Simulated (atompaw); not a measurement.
# A PAW (atompaw) potential for Cu, from input to tests

Do these settings give a usable potential? It is generated, then checked for scattering, ghosts and hardness.

The numbers are computed with atompaw 4.2.0.5 (PBE, scalar-relativistic, spin-unpolarised reference atom).

**1. Starting point**

The settings as typed:

* element: copper (Cu, Z = 29)
* type: PAW
* frozen core: [Ar]
* valence charge: 11
* reference configuration: 3d10 4s1 4p0
* partial waves: 4s (bound): rc 2.60 bohr; 4s channel at 4.75 Ry: rc 2.60 bohr; 4p (bound, empty): rc 2.60 bohr; 4p channel at 2.64 Ry: rc 2.60 bohr; 3d (bound): rc 1.45 bohr; 3d channel at 0.15 Ry: rc 1.45 bohr
* local potential: ultrasoft scheme with l = 3 at 0.5 Ry, radius 1.85 bohr
* core correction: smooth core density matched at 1.55 bohr
* augmentation charge: besselshape compensation charge, radius 1.90 bohr; PAW radius 2.60 bohr; waves and projectors: custom rrkj gramschmidtortho

The outer shells as boxes (Hund's rule for the drawing; the calculation is spin-unpolarised):

```
[Ar] core
3d [↑↓][↑↓][↑↓][↑↓][↑↓]
4s [↑ ]
4p [  ][  ][  ]
```

An earlier all-electron run gives the scale for the radii.

All-electron outer shells of the reference configuration (PBE, scalar-relativistic, ld1.x):

| shell | level (eV) | outermost node (bohr) | outermost maximum (bohr) |
| --- | --- | --- | --- |
| 3s | -114.70 | 0.29 | 0.61 |
| 3p | -72.14 | 0.26 | 0.62 |
| 3d | -5.04 | – | 0.60 |
| 4s | -4.61 | 0.89 | 2.27 |
| 4p | -0.70 | 0.97 | 3.65 |

**2. Generating the potential**

Cu.input

```
Cu 29
GGA-PBE scalarrelativistic loggrid 1500 logderivrange -2 5 176
4 4 3 0 0 0
4 0 1
4 1 0
0 0 0
c
c
c
v
c
c
v
v
2
2.60 1.90 1.85 1.55
y
4.75
n
y
2.64
n
y
0.15
n
custom rrkj gramschmidtortho besselshape
3 0.5 ultrasoft
2.60
2.60
2.60
2.60
1.45
1.45
PWSCFOUT
UPFDX 0.0125d0 UPFXMIN -7.d0 UPFZMESH 29.d0
END
```

On the command line:

```console
$ atompaw < Cu.input > Cu.log
```

The output, the file Cu (summary file):

```text
 Completed calculations for Cu (AE)

 Exchange-correlation type: GGA, Perdew-Burke-Ernzerhof

 Radial integration grid is logarithmic 
 r0 =   2.8831811E-04 h =   8.3612251E-03   n =      1500 rmax =   8.0000000E+01

 Scalar relativistic calculation

 AEatom converged in  38 iterations
   nz     =  29.00
   delta  =       7.356348099159E-17

 All Electron Orbital energies:         
  n  l      occupancy      energy
  1  0      2.0000000E+00 -6.5054903E+02
  2  0      2.0000000E+00 -7.8090464E+01
  3  0      2.0000000E+00 -8.4306053E+00
  4  0      1.0000000E+00 -3.3883346E-01
  2  1      6.0000000E+00 -6.7396579E+01
  3  1      6.0000000E+00 -5.3024977E+00
  4  1      0.0000000E+00 -5.1232740E-02
  3  2      1.0000000E+01 -3.7034877E-01

 Total energy
   Total                    :    -3309.69835494030622

 ---
 Completed calculations for Cu (SC)

 Exchange-correlation type: GGA, Perdew-Burke-Ernzerhof

 Radial integration grid is logarithmic 
 r0 =   2.8831811E-04 h =   8.3612251E-03   n =      1500 rmax =   8.0000000E+01

 Scalar relativistic calculation

 SCatom converged in   1 iterations
   nz     =  29.00
   delta  =       7.314026000151E-17

 Valence Electron Orbital energies:         
  n  l      occupancy      energy
   4  0      1.0000000E+00 -3.3883346E-01
   4  1      0.0000000E+00 -5.1232740E-02
   3  2      1.0000000E+01 -3.7034877E-01

 Total energy
   Total                    :    -3309.69835494029940
   Valence                  :     -212.94093359113864

 PAW parameters: 
       lmax =            2
         rc =    2.6173936522575403     
        irc =         1091
   rc_shape =    1.9048652701433539     
    rc_vloc =    1.8576713887360199     
    rc_core =    1.5584757250694041     
   Vloc: Non norm-conserving form with l= 3;e=   5.0000E-01
   Projector type: RRKJ pseudization + Gram-Schmidt ortho.
   Bessel compensation charge shape zeroed at   1.9049E+00

 Number of basis functions     6
 No.   n  nodes  l      Energy         Cp coeff         Occ
  1    4    3    0   -0.3388335E+00  0.1000000E+01  0.1000000E+01
  2  999    4    0    0.4750000E+01  0.8284880E-01  0.0000000E+00
  3    4    2    1   -0.5123274E-01  0.1000000E+01  0.0000000E+00
  4  999    3    1    0.2640000E+01  0.1031336E+00  0.0000000E+00
  5    3    0    2   -0.3703488E+00  0.1000000E+01  0.1000000E+02
  6  999    1    2    0.1500000E+00  0.9477775E-04  0.0000000E+00

 Eigenvalues of overlap operator (in the basis of projectors):
    1        1.27730577E-02
    2        1.31064483E-02
    3        4.43745381E-01
    4        4.17101847E+00
    5        1.43493102E+01
    6        2.06448713E+05

 Orbital leakage outside PAW augmentation regions
   orb  is_core?  %out_of_sphere
   1 0    T           0.00
   2 0    T           0.00
   3 0    T           0.00
   4 0    F          53.65
   2 1    T           0.00
   3 1    T           0.02
   4 1    F          87.32
   3 2    F           3.65

 Summary of PAW energies
   Total valence energy     :   -212.94093488693909
   Smooth energy            :     37.78887870101529
   One center               :   -250.72981358795440
   Smooth kinetic           :     37.92099681702591
   Vloc energy              :      0.45554863967535
   Smooth exch-corr         :     -8.56706553333194
   One-center xc            :   -126.50016862719053
```

Run time: 5 s. Hardware: 1 thread of AMD EPYC 9R45, shared host.

Partial waves on a coarse radial grid (AE all-electron, PS pseudo):

```csv
r (bohr),3d AE,3d PS
0.100,0.1031,0.0030
0.200,0.3850,0.0229
0.300,0.6600,0.0719
0.400,0.8474,0.1542
0.500,0.9445,0.2646
0.600,0.9720,0.3898
0.700,0.9546,0.5123
0.800,0.9121,0.6144
0.900,0.8572,0.6831
1.000,0.7979,0.7128
1.100,0.7386,0.7066
1.200,0.6815,0.6739
1.300,0.6280,0.6274
1.400,0.5783,0.5784
1.500,0.5328,0.5328
1.600,0.4910,0.4910
1.700,0.4529,0.4529
1.800,0.4181,0.4181
1.900,0.3864,0.3864
2.000,0.3574,0.3574
2.100,0.3310,0.3310
2.200,0.3067,0.3067
2.300,0.2845,0.2845
2.400,0.2641,0.2641
2.500,0.2454,0.2454
2.600,0.2281,0.2281
```

**3. Scattering by logarithmic derivatives**

Taken from the files of the generation run. The phase is arctan(r·u′/u) with u = r·R, unwrapped, with energies in Ry. A pole is an energy at which the radial function vanishes at the test radius. The pseudo phase is shifted by a multiple of π to meet the all-electron one at the reference energy. Levels narrower than the energy grid can be missing from the poles. The last column is the largest difference on the grid between −1 and +1 Ry.

```tsv
channel	radius (bohr)	reference (Ry)	poles AE	poles PS	window around the reference with phases within 0.05 rad (Ry)	largest difference near zero (rad)
s	2.62	-0.34	1.18	1.17	the whole range	0.003
p	2.62	-0.05	2.21	2.21	below 4.8	0.001
d	2.62	-0.37	-0.28, 4.10	-0.28, 4.16	the whole range	0.000
```

Phases (rad) along the scan:

| E (Ry) | s AE | s PS | d AE | d PS |
| --- | --- | --- | --- | --- |
| -2.00 | 1.226 | 1.224 | 1.320 | 1.320 |
| -1.52 | 1.135 | 1.133 | 1.286 | 1.286 |
| -1.04 | 0.932 | 0.930 | 1.226 | 1.226 |
| -0.56 | 0.262 | 0.262 | 0.939 | 0.939 |
| -0.08 | -0.949 | -0.950 | -1.785 | -1.785 |
| 0.40 | -1.361 | -1.363 | -1.960 | -1.960 |
| 0.88 | -1.513 | -1.515 | -2.164 | -2.164 |
| 1.36 | -1.598 | -1.601 | -2.647 | -2.645 |
| 1.84 | -1.662 | -1.666 | -3.675 | -3.667 |
| 2.32 | -1.723 | -1.727 | -4.270 | -4.265 |
| 2.80 | -1.794 | -1.799 | -4.493 | -4.488 |
| 3.28 | -1.898 | -1.904 | -4.604 | -4.599 |
| 3.76 | -2.095 | -2.102 | -4.674 | -4.669 |
| 4.24 | -2.615 | -2.621 | -4.727 | -4.720 |
| 4.72 | -3.678 | -3.678 | -4.774 | -4.764 |

**4. Plane-wave convergence, by spherical Bessel functions**

This step uses the generator's waves and projectors in a separate script. Basis: spherical Bessel functions vanishing at 20 bohr, q² up to the cutoff; potential fixed at the reference.

All-electron valence levels (Ry): 4s -0.3388, 4p -0.0512, 3d -0.3703. The lowest levels of each channel (Ry) by cutoff; the last column sums, over occupied levels, occupation times the distance from the level at 400 Ry. A positive value at high cutoff is not a bound level.

| cutoff (Ry) | s #1 | p #1 | d #1 | f #1 | Σ f·Δε (mRy) |
| --- | --- | --- | --- | --- | --- |
| 8 | -0.3388 | -0.0511 | 0.0626 | 0.1119 | 4328.9 |
| 15 | -0.3388 | -0.0511 | 0.0624 | 0.1119 | 4327.6 |
| 21 | -0.3388 | -0.0511 | 0.0624 | 0.1119 | 4327.2 |
| 35 | -0.3388 | -0.0511 | -0.2621 | 0.1119 | 1081.8 |
| 45 | -0.3388 | -0.0511 | -0.3666 | 0.1119 | 37.0 |
| 50 | -0.3388 | -0.0511 | -0.3694 | 0.1119 | 9.0 |
| 60 | -0.3388 | -0.0511 | -0.3695 | 0.1119 | 7.9 |
| 80 | -0.3388 | -0.0511 | -0.3702 | 0.1119 | 1.6 |
| 90 | -0.3388 | -0.0511 | -0.3703 | 0.1119 | 0.7 |
| 110 | -0.3388 | -0.0511 | -0.3703 | 0.1119 | 0.6 |
| 400 | -0.3388 | -0.0511 | -0.3703 | 0.1119 | 0.0 |

The sum stays within 10 mRy from 50 Ry and within 1 mRy from 90 Ry. The sum leaves out empty levels, which can need more. Ghost test: no level below the all-electron spectrum of its channel (s, p, d, f tested).

**5. What came out**

```
                                                quantity                     value
               cutoffs for 10 and 1 mRy, occupied levels           50 Ry and 90 Ry
                                            bound ghosts                none found
largest phase difference near zero energy, channels read                 0.003 rad
         lowest eigenvalue of the overlap (Bessel basis)                 0.049 (s)
        share of valence orbitals outside the PAW sphere  4s 54 %, 4p 87 %, 3d 4 %
                                                UPF file                   written
```

The potential is of middling hardness: the looser tolerance needs 50 Ry. The slowest occupied level is 3d: taken alone it needs 50 Ry to come within 1 mRy, against 6 Ry or less for 4s. No bound ghost shows below the valence levels. Near zero energy the phases of the channels with partial waves agree within 0.003 rad.
